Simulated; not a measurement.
# ZnO (h-MgO (five-fold) type): Wannier functions and tight-binding models, part 3 of 4

Aim: build maximally localised Wannier functions for ZnO (h-MgO (five-fold) type) from several sets of trial orbitals, and check spreads and centres, and how well the models interpolate the bands. Plan: PBE, anion s p, 6×6×4; PBE, anion s p, 12×12×6; PBE, anion p, 6×6×4; PBE, metal d and anion p, 6×6×4; PBE, metal d, 6×6×4; r2SCAN, anion s p, 6×6×4; r2SCAN, anion p, 6×6×4; r2SCAN, metal d, 6×6×4; HSE06, anion s p, 6×6×4 (level, trial orbitals, Wannier mesh).

Plane waves, PAW.

## Step 6: PBE, metal d, 6×6×4

input.yaml

```yaml
crystal:
  lattice:
    - [3.4165334536, 0.0, 0.0]
    - [-1.7082667268, 2.9588047637, 0.0]
    - [0.0, 0.0, 4.4775676808]
  atoms:
    - { symbol: Zn, position: [0.3333333333, 0.6666666667, 0.25] }
    - { symbol: Zn, position: [0.6666666667, 0.3333333333, 0.75] }
    - { symbol: O, position: [0.6666666667, 0.3333333333, 0.25] }
    - { symbol: O, position: [0.3333333333, 0.6666666667, 0.75] }
kpoints:
  mp_grid: { grid: [6, 6, 4] }
  band_path:
    path:
      - [[0.0, 0.0, 0.0], [0.5, -1.102975153964e-17, 0.0], [0.3333333333333, 0.3333333333333, 0.0], [0.0, 0.0, 0.0], [0.0, 0.0, 0.5], [0.5, -1.102975153964e-17, 0.5], [0.3333333333333, 0.3333333333333, 0.5], [0.0, 0.0, 0.5]]
      - [[0.5, -1.102975153964e-17, 0.5], [0.5, -1.102975153964e-17, 0.0]]
      - [[0.3333333333333, 0.3333333333333, 0.5], [0.3333333333333, 0.3333333333333, 0.0]]
    npoints: 10
hamiltonian:
  xc: pbe
scf:
  occupations: { method: fixed }
  n_extra_bands: 6
output:
  forces: false
  stress: false
  eigenvalues: true
  wannier:
    kmesh: [6, 6, 4]
    projections: [{ species: Zn, l: d, shell: 3 }]
    minimise: true
    write_hr: true
    conv_tol: 1.0e-08
    max_iter: 3000
```

Run with:

```sh
dft run input.yaml --threads 4 --pin off --max-ram 3686MiB --backend cpu --events-out ev --progress --plain --runs-dir out
```

Output:

```text
Warning: RAYON_NUM_THREADS=4 ignored (pool sized by the plan → 4); use --threads N
scf.n_extra_bands = 6 over 18 filled bands (N_el = 36.0): the run solves 24 bands
Engine: dft, aarch64-unknown-linux-gnu
Pseudopotentials: kind: paw
Pseudopotential: Zn, paw, valence charge 12, recommended cutoff 420 eV (normal), Zn.paw
Pseudopotential: O, paw, valence charge 6, recommended cutoff 420 eV (normal), O.paw
Functional definition: PBE
  parameter kappa = 0.804
  parameter beta = 0.06672455060314922
  exchange = pbe_x(kappa = kappa, mu = beta*pi^2/3)
  correlation = pbe_c(beta = beta)
Crystal: 4 atoms, lattice volume = 45.263 Å³
Basis set: ecut = 420 eV, 891 PW (Γ)
Bands: 24, of which v1, the nominal top of the filled ones, is band 18 counted from 1 (17 counted from 0)
Symmetry: 24 space group operations
Space group: P63/mmc (ITA 194), of the structure as read, at distance tolerance 3.6e-5 Å
k-points: 21 of 144
Non-local potential: Zn, projectors of the file, l = 0: 2, l = 1: 2, l = 2: 3, l = 3: 1
Non-local potential: O, projectors of the file, l = 0: 2, l = 1: 2, l = 2: 1
PAW form: soft (Blöchl's): semilocal exchange-correlation on the pseudo side does not see the compensation charge
PAW one-centre angular grid: Zn, 590 points (default); XC on 64 Gauss nodes
PAW one-centre angular grid: O, 110 points (default); XC on 64 Gauss nodes
Initial density: superposition of atomic densities (neutral atoms: chi_scale 0, normalization atom), corrected by the library's trained network
Initial wavefunctions: pseudopotential atomic-orbital guess
Functional: x = pbe(κ = 0.804, μ = 0.2195149727645171), c = pbe(β = 0.06672455060314922)
SCF iter   1: F=—  HF=-7773.370606 eV  |F-HF|=—  |Δ(HF+E_count)|=         —  Δρ=1.85e-3  dr2=8.60e-4  ethr=1.77e-3  ⟨swp⟩=5.1  Hψ=2009  notcnv=0  defer=78
preconditioner: auto → Resta (q_TF=auto, 2.626 Å⁻¹)  ε∞=6.4  [insulator: Δε(μ)=1.026 eV  Ē_g=14.259 eV  n_scr=20 (ndim 8)  ℏωp=33.1 eV  f_vac=0.059  ε∞_Penn≈6.4]
SCF iter   2: F=—  HF=-7773.371275 eV  |F-HF|=—  |Δ(HF+E_count)|=   6.69e-4  Δρ=5.68e-4  dr2=9.20e-5  ethr=2.39e-6  ⟨swp⟩=2.0  Hψ=1084  notcnv=0  defer=84
SCF iter   3: F=—  HF=-7773.371329 eV  |F-HF|=—  |Δ(HF+E_count)|=   5.42e-5  Δρ=4.63e-4  dr2=9.17e-5  ethr=2.55e-7  ⟨swp⟩=2.0  Hψ=809  notcnv=0  defer=75
SCF iter   4: F=—  HF=-7773.371375 eV  |F-HF|=—  |Δ(HF+E_count)|=   4.53e-5  Δρ=1.92e-4  dr2=1.92e-5  ethr=2.55e-7  ⟨swp⟩=2.7  Hψ=836  notcnv=0  defer=82
SCF iter   5: F=—  HF=-7773.371380 eV  |F-HF|=—  |Δ(HF+E_count)|=   5.52e-6  Δρ=7.23e-5  dr2=2.88e-6  ethr=5.33e-8  ⟨swp⟩=2.1  Hψ=785  notcnv=0  defer=83
SCF iter   6: F=—  HF=-7773.371384 eV  |F-HF|=—  |Δ(HF+E_count)|=   3.82e-6  Δρ=2.67e-5  dr2=4.01e-7  ethr=8.01e-9  ⟨swp⟩=2.0  Hψ=769  notcnv=0  defer=84
SCF iter   7: F=-7773.371385 eV  HF=-7773.371385 eV  |F-HF|=2.74e-8  |Δ(HF+E_count)|=   5.68e-7  Δρ=7.59e-6  dr2=2.37e-8  ethr=2.78e-10  ⟨swp⟩=7.4  Hψ=2120  notcnv=0
SCF 1 converged in 7 iterations: F = -7773.371385 eV  dr2 = 2.37e-8
NSCF: frozen V_eff on 93 k-points
NSCF: frozen V_eff on 25 k-points
the Wannier pass solved 25 of the 144 points of its mesh, and has the states at the others by symmetry: states obtained by the crystal's operations at points that were solved too leave a residual of 2.40e-13 eV (read by the count's bands and the next), within 5.56e-6 eV
SCF converged after 7 iterations
Free energy (F): -7773.371385 eV
Harris-Foulkes:  -7773.371385 eV  (|F-HF|=2.74e-8)
Internal energy: -7773.371385 eV  (E = F + TS)
E sigma→0 (E₀):  -7773.371385 eV
Fermi energy:    7.823560 eV
--- Per-component energies (eV) ---
  E_band       = 89.353276
  E_kinetic    = 612.955810
  E_local      = -3905.989526  (includes V_loc(G=0)·N_el)
  E_nonlocal   = 1336.898544
  E_hartree    = 1609.008850
  E_xc         = -420.245488
  E_vxc        = -290.323840  (∫ρ·V_xc dr)
  E_paw        = -3982.095312  (= ΣΔE_a)
  E_vpaw       = -882.204219  (= ΣTr[D̂ρ^β])
  E_aug_tail   = 0.004137  (compensation charges beyond the density's cutoff)
  E_ewald      = -3023.908398
  E_smearing   = -0.000000  (= −TS)
  E_closure    = 0.000000  (closes the sum)
  Σ components = -7773.371385   (vs F -7773.371385, Δ=0.00e0)
--- Band table (eV; the first three rows and the last of 21) ---
  k-point 0: bands = ["-10.3150", "-9.1108", "2.0231", "2.0231", "2.1418", "2.1418", "2.8263", "3.2069", "3.2069", "3.3496", "3.6093", "3.6093", "4.0109", "6.8896", "7.0263", "7.0263", "7.7699", "7.7699", "8.8447", "12.7967", "17.8168", "19.3269", "19.3269", "21.0759"]
  k-point 1: bands = ["-10.1377", "-9.2820", "1.9975", "1.9975", "2.0718", "2.0718", "2.3547", "2.9551", "3.3163", "3.3163", "3.5912", "3.5912", "4.7786", "6.2275", "7.1652", "7.1652", "7.6953", "7.6953", "10.2596", "12.9508", "17.7950", "19.2277", "19.2277", "20.3541"]
  k-point 2: bands = ["-9.7074", "-9.7074", "1.9913", "1.9913", "1.9913", "1.9913", "2.3414", "2.3414", "3.4950", "3.4950", "3.4950", "3.4950", "5.5895", "5.5895", "7.4629", "7.4629", "7.4629", "7.4629", "12.2113", "12.2113", "19.3691", "19.3691", "19.4479", "19.4479"]
  k-point 20: bands = ["-9.2775", "-9.2775", "1.7153", "1.7153", "2.5648", "2.5648", "2.7628", "2.7628", "3.2673", "3.2673", "3.7963", "3.7963", "4.3657", "4.3657", "4.6720", "4.6720", "7.8236", "7.8236", "16.0691", "16.0691", "16.2994", "16.2994", "16.8563", "16.8563"]
Wannier search: line search 1 of at most 3000: gauge-dependent spread (as the search counts it) 0.3063015 Å², largest recent change 1.6e-2 Å² and fall left 6.1e-5 Å² against conv_tol 1.0e-8 Å², 0 stops escaped
```

Run time: 1.8 s. Hardware: 4 threads of Arm Neoverse V1, shared host; peak memory 0.31 GiB.

wannier.win names the bands that the functions span: combinations of 3-18 (counted from 1; 18 are filled). Combinations are drawn from entangled bands, so such a model needn't follow any one band.

The head of wannier.spreads.toml:

```toml
omega_i_ang2 = 8.207599283155709
omega_d_ang2 = 0.027927267109243713
omega_od_ang2 = 0.24014814525792072
omega_total_ang2 = 8.475674695522873
least_projectability = 0.843434495880284
b_vectors_match_mmn = true
n_iter = 34
converged = true
rejected_fitted_steps = 2
```

The functions (centres in Å, on-site energies from the top of the filled bands):

```csv
n,x,y,z,spread (Å²),on-site (eV),nearest atoms,distance (Å)
1,-0.092,1.919,1.119,0.938,-4.837,Zn1,0.11
2,-0.016,1.956,1.119,0.712,-4.578,Zn1,0.02
3,0.016,1.989,1.119,0.712,-4.578,Zn1,0.02
4,0.000,2.079,1.119,0.938,-4.837,Zn1,0.11
5,0.092,1.919,1.119,0.938,-4.837,Zn1,0.11
6,1.801,1.040,3.358,0.938,-4.837,Zn2,0.11
7,1.692,1.003,3.358,0.712,-4.578,Zn2,0.02
8,1.724,0.970,3.358,0.712,-4.578,Zn2,0.02
9,1.708,0.880,3.358,0.938,-4.837,Zn2,0.11
10,1.616,1.040,3.358,0.938,-4.837,Zn2,0.11
```

The largest hoppings ⟨m, 0|H|n, R⟩, one of each Hermitian pair (signs follow the phases of the functions):

```
 m   n      R  distance (Å)  t (eV)
 4   5  0 1 0          3.23   0.230
 6   9  1 1 0          3.23   0.230
 6  10  1 0 0          3.23   0.230
 5   1  1 0 0          3.23   0.230
 4   1  1 1 0          3.23   0.230
10   9  0 1 0          3.23   0.230
 9   9  0 1 0          3.42  -0.123
 4   4  1 1 0          3.42  -0.123
 5   5  1 0 0          3.42  -0.123
 6   6  1 0 0          3.42  -0.123
10  10  0 1 0          3.42  -0.123
 1   1  1 1 0          3.42  -0.123
 1   1  1 0 0          3.42  -0.123
10  10  1 0 0          3.42  -0.123
```

Interpolated bands at the corners of the path, eV from the top of the filled bands (the lowest 2 left out):

| point | e3 | e4 | e5 | e6 | e7 | e8 | e9 | e10 |
| --- | --- | --- | --- | --- | --- | --- | --- | --- |
| Γ | -5.62 | -5.62 | -4.62 | -4.62 | -4.47 | -4.21 | -4.21 | -3.81 |
| M | -4.96 | -4.88 | -4.79 | -4.76 | -4.44 | -4.15 | -4.14 | -3.65 |
| K | -4.92 | -4.59 | -4.59 | -4.57 | -4.56 | -4.12 | -4.05 | -4.05 |
| Γ | -5.62 | -5.62 | -4.62 | -4.62 | -4.47 | -4.21 | -4.21 | -3.81 |
| A | -5.75 | -5.75 | -5.11 | -5.11 | -4.33 | -4.33 | -4.33 | -4.33 |
| L | -5.08 | -5.08 | -4.37 | -4.37 | -4.26 | -4.26 | -4.18 | -4.18 |
| H | -4.96 | -4.96 | -4.56 | -4.56 | -4.26 | -4.26 | -4.03 | -4.03 |
| A | -5.75 | -5.75 | -5.11 | -5.11 | -4.33 | -4.33 | -4.33 | -4.33 |
| L | -5.08 | -5.08 | -4.37 | -4.37 | -4.26 | -4.26 | -4.18 | -4.18 |
| M | -4.96 | -4.88 | -4.79 | -4.76 | -4.44 | -4.15 | -4.14 | -3.65 |
| H | -4.96 | -4.96 | -4.56 | -4.56 | -4.26 | -4.26 | -4.03 | -4.03 |
| K | -4.92 | -4.59 | -4.59 | -4.57 | -4.56 | -4.12 | -4.05 | -4.05 |

Along the path each interpolated band stays within 0.09, 0.12, 0.15, 0.24, 0.51, 0.51, 0.24, 0.24, 0.14, 0.57 eV of the nearest computed level, from the lowest band up.

## Step 7: r2SCAN, anion s p, 6×6×4

input.yaml, as its differences from that of step 6:

```diff
@@ -19,3 +19,3 @@
 hamiltonian:
-  xc: pbe
+  xc: r2scan
 scf:
@@ -29,3 +29,3 @@
     kmesh: [6, 6, 4]
-    projections: [{ species: Zn, l: d, shell: 3 }]
+    projections: [{ species: O, l: s, shell: 2 }, { species: O, l: p, shell: 2 }]
     minimise: true
```

Run with:

```sh
dft run input.yaml --threads 4 --pin off --max-ram 3686MiB --backend cpu --events-out ev --progress --plain --runs-dir out
```

Output, shortened:

```text
Warning: RAYON_NUM_THREADS=4 ignored (pool sized by the plan → 4); use --threads N
scf.n_extra_bands = 6 over 18 filled bands (N_el = 36.0): the run solves 24 bands
[...]
Pseudopotentials: kind: paw
Pseudopotential: Zn, paw, valence charge 12, recommended cutoff 500 eV (meta_gga), Zn.paw
Pseudopotential: O, paw, valence charge 6, recommended cutoff 500 eV (meta_gga), O.paw
Functional definition: r2SCAN
[...]
Crystal: 4 atoms, lattice volume = 45.263 Å³
[...]
SCF converged after 8 iterations
Free energy (F): -7789.615902 eV
[...]
E sigma→0 (E₀):  -7789.615902 eV
Fermi energy:    7.427802 eV
[...]
--- Band table (eV; the first three rows and the last of 21) ---
[... band rows left out ...]
[...]
Wannier search: line search 1 of at most 3000: gauge-dependent spread (as the search counts it) 1.5459556 Å², largest recent change 1.2e-1 Å² and fall left 6.4e-3 Å² against conv_tol 1.0e-8 Å², 0 stops escaped
```

It took 3.3 s on 4 threads of Arm Neoverse V1, shared host; peak memory 0.39 GiB.

wannier.win names the bands that the functions span: 1-2, combinations of 3-18 (counted from 1; 18 are filled). Combinations are drawn from entangled bands, so such a model needn't follow any one band.

The head of wannier.spreads.toml:

```toml
omega_i_ang2 = 10.803940978395673
omega_d_ang2 = 0.022786137555578706
omega_od_ang2 = 0.7036775061063082
omega_total_ang2 = 11.53040462205756
least_projectability = 0.7798493093247997
b_vectors_match_mmn = true
n_iter = 35
converged = true
rejected_fitted_steps = 3
```

The functions (centres in Å, on-site energies from the top of the filled bands):

| n | x | y | z | spread (Å²) | on-site (eV) | nearest atoms | distance (Å) |
| --- | --- | --- | --- | --- | --- | --- | --- |
| 1 | 2.045 | 1.181 | 1.201 | 1.367 | -6.990 | O3 | 0.40 |
| 2 | 0.337 | 1.778 | 3.439 | 1.367 | -6.990 | O4 | 0.40 |
| 3 | 1.708 | 0.986 | 0.864 | 1.665 | -4.491 | O3 | 0.26 |
| 4 | 1.372 | 1.181 | 1.201 | 1.367 | -6.990 | O3 | 0.40 |
| 5 | 1.708 | 0.598 | 1.201 | 1.367 | -6.990 | O3 | 0.40 |
| 6 | 0.000 | 1.973 | 3.103 | 1.665 | -4.491 | O4 | 0.26 |
| 7 | -0.337 | 1.778 | 3.439 | 1.367 | -6.990 | O4 | 0.40 |
| 8 | 0.000 | 2.361 | 3.439 | 1.367 | -6.990 | O4 | 0.40 |

Along the path each interpolated band stays within 0.01, 0.01, 0.75, 0.75, 0.36, 0.23, 0.12, 0.12 eV of the nearest computed level, from the lowest band up.

## Step 8: r2SCAN, anion p, 6×6×4

input.yaml, as its differences from that of step 7:

```diff
@@ -29,3 +29,3 @@
     kmesh: [6, 6, 4]
-    projections: [{ species: O, l: s, shell: 2 }, { species: O, l: p, shell: 2 }]
+    projections: [{ species: O, l: p, shell: 2 }]
     minimise: true
@@ -34 +34,5 @@
     max_iter: 3000
+  write_density: true
+  write_potential: true
+  elf: true
+  volumetric_format: npy
```

Run with:

```sh
dft run input.yaml --threads 4 --pin off --max-ram 3686MiB --backend cpu --events-out ev --progress --plain --runs-dir out
```

Output, shortened:

```text
Warning: RAYON_NUM_THREADS=4 ignored (pool sized by the plan → 4); use --threads N
scf.n_extra_bands = 6 over 18 filled bands (N_el = 36.0): the run solves 24 bands
[...]
Pseudopotentials: kind: paw
Pseudopotential: Zn, paw, valence charge 12, recommended cutoff 500 eV (meta_gga), Zn.paw
Pseudopotential: O, paw, valence charge 6, recommended cutoff 500 eV (meta_gga), O.paw
Functional definition: r2SCAN
[...]
Crystal: 4 atoms, lattice volume = 45.263 Å³
[...]
SCF converged after 8 iterations
Free energy (F): -7789.615902 eV
[...]
E sigma→0 (E₀):  -7789.615902 eV
Fermi energy:    7.427802 eV
[...]
--- Band table (eV; the first three rows and the last of 21) ---
[... band rows left out ...]
[...]
Wannier search: line search 1 of at most 3000: gauge-dependent spread (as the search counts it) 0.2319575 Å², largest recent change 3.0e-2 Å² and fall left 1.1e-5 Å² against conv_tol 1.0e-8 Å², 0 stops escaped
```

Run time: 3.2 s. Hardware: 4 threads of Arm Neoverse V1, shared host; peak memory 0.4 GiB.

wannier.win names the bands that the functions span: combinations of 3-18 (counted from 1; 18 are filled). Combinations are drawn from entangled bands, so such a model needn't follow any one band.

The head of wannier.spreads.toml:

```toml
omega_i_ang2 = 11.272018048923478
omega_d_ang2 = 0.03231528951821987
omega_od_ang2 = 0.1995878239901066
omega_total_ang2 = 11.503921162431805
least_projectability = 0.7665191247162426
b_vectors_match_mmn = true
n_iter = 22
converged = true
rejected_fitted_steps = 0
```

The functions (centres in Å, on-site energies from the top of the filled bands):

```
n       x      y      z  spread (Å²)  on-site (eV)  nearest atoms  distance (Å)
1   1.708  0.986  1.119        1.939        -2.182             O3          0.00
2   1.616  1.078  1.119        1.907        -2.551             O3          0.13
3   1.798  0.895  1.119        1.907        -2.552             O3          0.13
4   0.000  1.973  3.358        1.939        -2.182             O4          0.00
5  -0.093  1.881  3.358        1.907        -2.551             O4          0.13
6   0.090  2.064  3.358        1.907        -2.552             O4          0.13
```

Along the path each interpolated band stays within 0.97, 0.83, 0.36, 0.26, 0.13, 0.12 eV of the nearest computed level, from the lowest band up.

## Step 9: r2SCAN, metal d, 6×6×4

input.yaml, as its differences from that of step 8:

```diff
@@ -29,3 +29,3 @@
     kmesh: [6, 6, 4]
-    projections: [{ species: O, l: p, shell: 2 }]
+    projections: [{ species: Zn, l: d, shell: 3 }]
     minimise: true
```

Run with:

```sh
dft run input.yaml --threads 4 --pin off --max-ram 3686MiB --backend cpu --events-out ev --progress --plain --runs-dir out
```

Output, shortened:

```text
Warning: RAYON_NUM_THREADS=4 ignored (pool sized by the plan → 4); use --threads N
scf.n_extra_bands = 6 over 18 filled bands (N_el = 36.0): the run solves 24 bands
[...]
Pseudopotentials: kind: paw
Pseudopotential: Zn, paw, valence charge 12, recommended cutoff 500 eV (meta_gga), Zn.paw
Pseudopotential: O, paw, valence charge 6, recommended cutoff 500 eV (meta_gga), O.paw
Functional definition: r2SCAN
[...]
Crystal: 4 atoms, lattice volume = 45.263 Å³
[...]
SCF converged after 8 iterations
Free energy (F): -7789.615902 eV
[...]
E sigma→0 (E₀):  -7789.615902 eV
Fermi energy:    7.427802 eV
[...]
--- Band table (eV; the first three rows and the last of 21) ---
[... band rows left out ...]
[...]
Wannier search: line search 1 of at most 3000: gauge-dependent spread (as the search counts it) 0.2996584 Å², largest recent change 1.6e-2 Å² and fall left 6.5e-5 Å² against conv_tol 1.0e-8 Å², 0 stops escaped
```

It took 3.5 s on 4 threads of Arm Neoverse V1, shared host; peak memory 0.4 GiB.

wannier.win names the bands that the functions span: combinations of 3-18 (counted from 1; 18 are filled). Combinations are drawn from entangled bands, so such a model needn't follow any one band.

The head of wannier.spreads.toml:

```toml
omega_i_ang2 = 8.068668885299623
omega_d_ang2 = 0.02781243738076668
omega_od_ang2 = 0.23259377388712874
omega_total_ang2 = 8.329075096567518
least_projectability = 0.8454424175535965
b_vectors_match_mmn = true
n_iter = 35
converged = true
rejected_fitted_steps = 3
```

The functions (centres in Å, on-site energies from the top of the filled bands):

| n | x | y | z | spread (Å²) | on-site (eV) | nearest atoms | distance (Å) |
| --- | --- | --- | --- | --- | --- | --- | --- |
| 1 | -0.093 | 1.919 | 1.119 | 0.928 | -4.895 | Zn1 | 0.11 |
| 2 | -0.015 | 1.956 | 1.119 | 0.691 | -4.618 | Zn1 | 0.02 |
| 3 | 0.015 | 1.989 | 1.119 | 0.691 | -4.618 | Zn1 | 0.02 |
| 4 | 0.000 | 2.080 | 1.119 | 0.928 | -4.895 | Zn1 | 0.11 |
| 5 | 0.093 | 1.919 | 1.119 | 0.928 | -4.895 | Zn1 | 0.11 |
| 6 | 1.801 | 1.040 | 3.358 | 0.928 | -4.895 | Zn2 | 0.11 |
| 7 | 1.693 | 1.003 | 3.358 | 0.691 | -4.618 | Zn2 | 0.02 |
| 8 | 1.723 | 0.970 | 3.358 | 0.691 | -4.618 | Zn2 | 0.02 |
| 9 | 1.708 | 0.879 | 3.358 | 0.928 | -4.895 | Zn2 | 0.11 |
| 10 | 1.615 | 1.040 | 3.358 | 0.928 | -4.895 | Zn2 | 0.11 |

Along the path each interpolated band stays within 0.09, 0.12, 0.15, 0.24, 0.52, 0.52, 0.23, 0.23, 0.15, 0.54 eV of the nearest computed level, from the lowest band up.

## Step 10: HSE06, anion s p, 6×6×4

input.yaml

```yaml
crystal:
  lattice:
    - [3.4165334536, 0.0, 0.0]
    - [-1.7082667268, 2.9588047637, 0.0]
    - [0.0, 0.0, 4.4775676808]
  atoms:
    - { symbol: Zn, position: [0.3333333333, 0.6666666667, 0.25] }
    - { symbol: Zn, position: [0.6666666667, 0.3333333333, 0.75] }
    - { symbol: O, position: [0.6666666667, 0.3333333333, 0.25] }
    - { symbol: O, position: [0.3333333333, 0.6666666667, 0.75] }
kpoints:
  mp_grid: { grid: [6, 6, 4] }
  band_path:
    path:
      - [0.0, 0.0, 0.0]
      - [0.5, 0.0, 0.0]
      - [0.3333333333, 0.3333333333, 0.0]
      - [0.0, 0.0, 0.5]
      - [0.5, 0.0, 0.5]
      - [0.3333333333, 0.3333333333, 0.5]
    npoints: 1
hamiltonian:
  xc: hse06
scf:
  occupations: { method: fixed }
  n_extra_bands: 6
output:
  forces: false
  stress: false
  eigenvalues: true
  wannier:
    kmesh: [6, 6, 4]
    projections: [{ species: O, l: s, shell: 2 }, { species: O, l: p, shell: 2 }]
    minimise: true
    write_hr: true
    conv_tol: 1.0e-08
    max_iter: 3000
```

Run with:

```sh
dft run input.yaml --threads 4 --pin off --max-ram 3686MiB --backend cpu --events-out ev --progress --plain --runs-dir out
```

Output, shortened:

```text
Warning: RAYON_NUM_THREADS=4 ignored (pool sized by the plan → 4); use --threads N
scf.n_extra_bands = 6 over 18 filled bands (N_el = 36.0): the run solves 24 bands
[...]
Pseudopotentials: kind: paw
Pseudopotential: Zn, paw, valence charge 12, recommended cutoff 420 eV (normal), Zn.paw
Pseudopotential: O, paw, valence charge 6, recommended cutoff 420 eV (normal), O.paw
Functional definition: HSE06
[...]
Free energy (F): -7773.150514 eV
Frozen-core exchange: fock
[...]
E sigma→0 (E₀):  -7773.150514 eV
Fermi energy:    6.541286 eV
[...]
--- Band table (eV; the first three rows and the last of 21) ---
[... band rows left out ...]
[...]
Wannier search: line search 1 of at most 3000: gauge-dependent spread (as the search counts it) 1.4427112 Å², largest recent change 1.3e-1 Å² and fall left 2.5e-3 Å² against conv_tol 1.0e-8 Å², 0 stops escaped
```

Wall time 100 s (4 threads of Arm Neoverse V1, shared host); peak memory 1.3 GiB.

wannier.win names the bands that the functions span: 1-2, combinations of 3-18 (counted from 1; 18 are filled). Combinations are drawn from entangled bands, so such a model needn't follow any one band.

The head of wannier.spreads.toml:

```toml
omega_i_ang2 = 9.959965392286904
omega_d_ang2 = 0.02857801427116506
omega_od_ang2 = 0.6324663958504599
omega_total_ang2 = 10.621009802408528
least_projectability = 0.7542632456739127
b_vectors_match_mmn = true
n_iter = 31
converged = true
rejected_fitted_steps = 3
```

The functions (centres in Å, on-site energies from the top of the filled bands):

| n | x | y | z | spread (Å²) | on-site (eV) | nearest atoms | distance (Å) |
| --- | --- | --- | --- | --- | --- | --- | --- |
| 1 | 1.390 | 1.170 | 1.206 | 1.289 | -6.790 | O3 | 0.38 |
| 2 | 0.318 | 1.789 | 3.445 | 1.289 | -6.790 | O4 | 0.38 |
| 3 | 1.708 | 0.986 | 0.852 | 1.443 | -4.978 | O3 | 0.27 |
| 4 | 2.027 | 1.170 | 1.206 | 1.289 | -6.790 | O3 | 0.38 |
| 5 | 1.708 | 0.619 | 1.206 | 1.289 | -6.790 | O3 | 0.38 |
| 6 | 0.000 | 1.973 | 3.090 | 1.443 | -4.978 | O4 | 0.27 |
| 7 | -0.318 | 1.789 | 3.445 | 1.289 | -6.790 | O4 | 0.38 |
| 8 | 0.000 | 2.340 | 3.445 | 1.289 | -6.790 | O4 | 0.38 |

(Part 3 of 4 ends here.)
